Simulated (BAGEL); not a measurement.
# CH3BClFO (methoxychlorofluoroborane): a chain of runs

Wanted: the energy (HF/6-31G*), then the energy (NEVPT2(2,2)/6-31G*), then a single-point energy (CASPT2(2,2)/6-31G*) of CH3BClFO (methoxychlorofluoroborane). 

Program for the calculation: BAGEL 1.2.2.

1 further run of the same task is left out (set aside as unsound or not needed).

### 1 The system as given

CH3BClFO has 8 atoms, charge 0, and is taken as a singlet. As SMILES, `COB(F)Cl`. One bond was lengthened or shortened from a relaxed shape.

Bond lengths: C1–O2 1.414 Å, O2–B3 1.333 Å, B3–F4 1.518 Å, B3–Cl5 1.765 Å, C1–H6 1.091 Å, C1–H7 1.090 Å, C1–H8 1.091 Å. Angles: C1–O2–B3 126.0°, O2–B3–F4 118.3°, O2–B3–Cl5 124.1°, F4–B3–Cl5 117.7°, O2–C1–H6 108.6°, O2–C1–H7 108.2°, O2–C1–H8 111.7°, H6–C1–H7 109.1°, H6–C1–H8 109.5°, H7–C1–H8 109.7°.

### 2 The energy at HF/6-31G(d) (density fitting with svp-jkfit, spherical functions) (run 1)

Input file input.json:

```json
{ "bagel": [

{
  "title": "molecule",
  "basis": "6-31gs.json",
  "df_basis": "svp-jkfit",
  "angstrom": "false",
  "geometry": [
    { "atom": "C", "xyz": [     1.44497530,    -0.67306375,     1.82025601 ] },
    { "atom": "O", "xyz": [    -0.03713690,    -1.12489727,    -0.35689746 ] },
    { "atom": "B", "xyz": [    -1.28454511,     0.61251693,    -1.68707567 ] },
    { "atom": "F", "xyz": [    -2.77147233,    -0.24547542,    -3.98505445 ] },
    { "atom": "Cl", "xyz": [    -1.32120580,     3.86416867,    -0.94460228 ] },
    { "atom": "H", "xyz": [     3.40764485,    -1.13302309,     1.38826462 ] },
    { "atom": "H", "xyz": [     0.77771301,    -1.91536971,     3.32277725 ] },
    { "atom": "H", "xyz": [     1.31590701,     1.29055066,     2.43517289 ] }
  ]
},

{
  "title": "hf"
},

{
  "title": "print",
  "file": "orbitals.molden",
  "orbitals": "true"
}

]}
```

The basis set 6-31G* is read from a file made from the Basis Set Exchange's data (not shown).

The run is started by

```
BAGEL_NUM_THREADS=1 BAGEL input.json > input.out
```

Output:

```text
* using 1 threads per process

  ===============================================================
  ===============================================================

  *** Geometry ***

  { "atom" : "C", "xyz" : [      1.444975,     -0.673064,      1.820256 ] },
  { "atom" : "O", "xyz" : [     -0.037137,     -1.124897,     -0.356897 ] },
  { "atom" : "B", "xyz" : [     -1.284545,      0.612517,     -1.687076 ] },
  { "atom" : "F", "xyz" : [     -2.771472,     -0.245475,     -3.985054 ] },
  { "atom" : "Cl", "xyz" : [     -1.321206,      3.864169,     -0.944602 ] },
  { "atom" : "H", "xyz" : [      3.407645,     -1.133023,      1.388265 ] },
  { "atom" : "H", "xyz" : [      0.777713,     -1.915370,      3.322777 ] },
  { "atom" : "H", "xyz" : [      1.315907,      1.290551,      2.435173 ] },

  Number of auxiliary basis functions:      486

  Since a DF basis is specified, we compute 2- and 3-index integrals:
    o Being stored without compression. Storage requirement is 0.025 GB

  Number of basis functions:       80
  Number of electrons      :       48

    * METHOD: MOLECULE                             0.19

  *** RHF ***

  === Nuclear Repulsion ===
   206.4802114327

      * DIIS with orbital gradients will be used.

  === RHF iteration (6-31gs.json) ===
      0       -697.99870080          0.02057591           0.04
      1       -698.13104511          0.01359303           0.05
      2       -698.20331925          0.00139476           0.05
      3       -698.20464038          0.00017024           0.05
      4       -698.20467209          0.00006517           0.05
      5       -698.20467637          0.00002247           0.05
      6       -698.20467689          0.00000933           0.05
      7       -698.20467696          0.00000258           0.05
      8       -698.20467696          0.00000087           0.05
      9       -698.20467696          0.00000026           0.05
     10       -698.20467696          0.00000011           0.05
     11       -698.20467696          0.00000004           0.05
     12       -698.20467696          0.00000001           0.05
     13       -698.20467696          0.00000001           0.05
    * SCF iteration converged.

    * Permanent dipole moment:
           (   -0.830294,     0.005434,    -1.162368) a.u.

    * METHOD: HF                                   0.78

    * METHOD: PRINT                                0.01

  ===============================================================
```

Wall time 1.1 s (1 thread of Arm Neoverse V2, shared host); peak memory 0.15 GiB.

### 3 A single-point energy at NEVPT2(2,2)/6-31G(d) (density fitting with svp-jkfit, spherical functions) (run 2)

input.json: that of step 2 with these lines changed.

```diff
@@ -6,3 +6,3 @@
   "df_basis": "svp-jkfit",
-  "angstrom": "false",
+  "angstrom": false,
   "geometry": [
@@ -24,5 +24,26 @@
 {
+  "title": "casscf",
+  "nstate": 1,
+  "nact": 2,
+  "nclosed": 23,
+  "active": [10, 31],
+  "maxiter": 200,
+  "natocc": true
+},
+
+{
+  "title": "nevpt2",
+  "nstate": 1,
+  "nact": 2,
+  "nclosed": 23,
+  "active": [10, 31],
+  "maxiter": 200,
+  "natocc": true,
+  "ncore": 9
+},
+
+{
   "title": "print",
   "file": "orbitals.molden",
-  "orbitals": "true"
+  "orbitals": true
 }
```

The basis set 6-31G* is read from a file made from the Basis Set Exchange's data (not shown).

The run is started by

```
BAGEL_NUM_THREADS=1 BAGEL input.json > input.out
```

Output:

```text
* using 1 threads per process

  ===============================================================
  ===============================================================

  *** Geometry ***

  { "atom" : "C", "xyz" : [      1.444975,     -0.673064,      1.820256 ] },
  { "atom" : "O", "xyz" : [     -0.037137,     -1.124897,     -0.356897 ] },
  { "atom" : "B", "xyz" : [     -1.284545,      0.612517,     -1.687076 ] },
[... 4 lines of this table left out ...]
  { "atom" : "H", "xyz" : [      1.315907,      1.290551,      2.435173 ] },

  Number of auxiliary basis functions:      486

  Since a DF basis is specified, we compute 2- and 3-index integrals:
    o Being stored without compression. Storage requirement is 0.025 GB

  Number of basis functions:       80
  Number of electrons      :       48

    * METHOD: MOLECULE                             0.19

  *** RHF ***

  === Nuclear Repulsion ===
   206.4802114327

      * DIIS with orbital gradients will be used.

  === RHF iteration (6-31gs.json) ===
      0       -697.99870080          0.02057591           0.05
      1       -698.13104511          0.01359303           0.05
      2       -698.20331925          0.00139476           0.06
[... 10 lines of this table left out ...]
     13       -698.20467696          0.00000001           0.05
    * SCF iteration converged.

    * Permanent dipole moment:
           (   -0.830294,     0.005434,    -1.162368) a.u.

    * METHOD: HF                                   0.91

  ---------------------------
      CASSCF calculation
  ---------------------------

    ==== Active orbitals : =====
         Orbital 10
         Orbital 31
    ============================

    * nstate   :      1
    * nclosed  :     23
    * nact     :      2
    * nvirt    :     55
  === CASSCF iteration (6-31gs.json) ===

    * Using the second-order algorithm

      0  0      -698.20480611     3.80e-05      0.02

      1  0      -698.21191253     6.52e-04      0.21
[... 29 lines of this table left out ...]
     16  0      -698.22711081     7.12e-09      0.22

    * Second-order optimization converged. *

     guess   0:   closed 1.                   open ..

  === FCI iteration ===

      0  0      -698.20415737     1.08e-01      0.00
      1  0      -698.22697493     6.36e-03      0.00
      2  0 *    -698.22711081     6.43e-16      0.00

     * ci vector, state   0, <S^2> = 0.0000
       2.     0.9943751682
       .2    -0.1059151775

    * METHOD: CASSCF                               5.63

    * freezing 9 orbitals

  === DF-NEVPT2 calculation ===

    * 3-index integral transformation done
    * assembly done

      NEVPT2 correlation energy:   -0.6556161636      0.15

          (+0)     -0.5575526472
          (+0)'    -0.0509502855
          (+1)     -0.0093420431
          (+1)'    -0.0000000000
          (+2)     -0.0006388091
          (-1)     -0.0326401546
          (-1)'     0.0000000000
          (-2)     -0.0044922243

      NEVPT2 total energy:       -698.8827269715

    * METHOD: NEVPT2                               0.25

    * METHOD: PRINT                                0.01

  ===============================================================
```

It took 7.2 s on 1 thread of Arm Neoverse V2, shared host; peak memory 0.15 GiB.

### 4 The energy at CASPT2(2,2)/6-31G(d) (density fitting with svp-jkfit, spherical functions) (run 3)

Input file caspt2.json:

```json
{ "bagel": [

{
  "title": "molecule",
  "basis": "6-31gs.json",
  "df_basis": "svp-jkfit",
  "angstrom": "false",
  "geometry": [
    { "atom": "C", "xyz": [     1.44497530,    -0.67306375,     1.82025601 ] },
    { "atom": "O", "xyz": [    -0.03713690,    -1.12489727,    -0.35689746 ] },
    { "atom": "B", "xyz": [    -1.28454511,     0.61251693,    -1.68707567 ] },
    { "atom": "F", "xyz": [    -2.77147233,    -0.24547542,    -3.98505445 ] },
    { "atom": "Cl", "xyz": [    -1.32120580,     3.86416867,    -0.94460228 ] },
    { "atom": "H", "xyz": [     3.40764485,    -1.13302309,     1.38826462 ] },
    { "atom": "H", "xyz": [     0.77771301,    -1.91536971,     3.32277725 ] },
    { "atom": "H", "xyz": [     1.31590701,     1.29055066,     2.43517289 ] }
  ]
},

{
  "title": "hf"
},

{
  "title": "casscf",
  "nstate": 1,
  "nact": 2,
  "nclosed": 23,
  "active": [10, 31],
  "maxiter": 200,
  "natocc": "true"
},

{
  "title": "print",
  "file": "orbitals.molden",
  "orbitals": "true"
},

{
  "title": "smith",
  "method": "caspt2",
  "ms": "true",
  "xms": "true",
  "sssr": "true",
  "shift": 0.2,
  "shift_imag": "true",
  "ncore": 9
}

]}
```

The basis set 6-31G* is read from a file made from the Basis Set Exchange's data (not shown).

The run is started by

```
BAGEL_NUM_THREADS=1 BAGEL caspt2.json > caspt2.out
```

Output:

```text
* using 1 threads per process

  ===============================================================
  ===============================================================

  *** Geometry ***

  { "atom" : "C", "xyz" : [      1.444975,     -0.673064,      1.820256 ] },
  { "atom" : "O", "xyz" : [     -0.037137,     -1.124897,     -0.356897 ] },
  { "atom" : "B", "xyz" : [     -1.284545,      0.612517,     -1.687076 ] },
[... 4 lines of this table left out ...]
  { "atom" : "H", "xyz" : [      1.315907,      1.290551,      2.435173 ] },

  Number of auxiliary basis functions:      486

  Since a DF basis is specified, we compute 2- and 3-index integrals:
    o Being stored without compression. Storage requirement is 0.025 GB

  Number of basis functions:       80
  Number of electrons      :       48

    * METHOD: MOLECULE                             0.19

  *** RHF ***

  === Nuclear Repulsion ===
   206.4802114327

      * DIIS with orbital gradients will be used.

[... 6 lines left out ...]
    * SCF iteration converged.
[... 1 line left out ...]
    * Permanent dipole moment:
[... 27 lines left out ...]
    * Second-order optimization converged. *
[... 9 lines left out ...]
     * ci vector, state   0, <S^2> = 0.0000
[... 16 lines left out ...]
    * Zeroth order energy : state  0       -1.5085057722
[... 4 lines left out ...]
       #      aibj      arbs      arbi      airj      risj      airs      arst      rist         Etot      error   time
[... 2 lines left out ...]
       0  -0.55707  -0.00532  -0.03198  -0.01054  -0.00078  -0.04452  -0.00000  -0.00000   -0.6502115  0.0027377   0.08
       1  -0.55773  -0.00538  -0.03226  -0.01094  -0.00085  -0.04587  -0.00000  -0.00000   -0.6530397  0.0004982   0.07
       2  -0.55782  -0.00538  -0.03217  -0.01097  -0.00086  -0.04599  -0.00000  -0.00000   -0.6531926  0.0001019   0.08
       3  -0.55782  -0.00538  -0.03217  -0.01095  -0.00086  -0.04601  -0.00000   0.00000   -0.6531967  0.0000225   0.08
       4  -0.55782  -0.00538  -0.03217  -0.01095  -0.00087  -0.04601   0.00000  -0.00000   -0.6531969  0.0000052   0.08
       5  -0.55782  -0.00538  -0.03217  -0.01095  -0.00087  -0.04601   0.00000   0.00000   -0.6531969  0.0000012   0.07
       6  -0.55782  -0.00538  -0.03217  -0.01095  -0.00087  -0.04601  -0.00000   0.00000   -0.6531969  0.0000003   0.08

      ------------------------------------------------------------------------------------------------------------------

    * CASPT2 energy : state  0     -698.8829073032
        w/o shift correction       -698.8803077182
        reference weight              0.8375457491

    * METHOD: SMITH                                0.75

  ===============================================================
```

Run time: 7.5 s. Hardware: 1 thread of Arm Neoverse V2, shared host; peak memory 0.21 GiB.

### 5 Results

| quantity | value |
| --- | --- |
| run 1, HF/6-31G*: total energy | -698.20468 Eh |
| run 1, HF/6-31G*: dipole moment | 3.63 D |
| run 1, HF/6-31G*: HOMO energy | -13.14 eV |
| run 1, HF/6-31G*: LUMO energy | 4.37 eV |
| run 1, HF/6-31G*: HOMO–LUMO gap | 17.51 eV |
| run 2, NEVPT2(2,2)/6-31G*: total energy | -698.88273 Eh |
| run 3, CASPT2(2,2)/6-31G*: total energy | -698.88291 Eh |
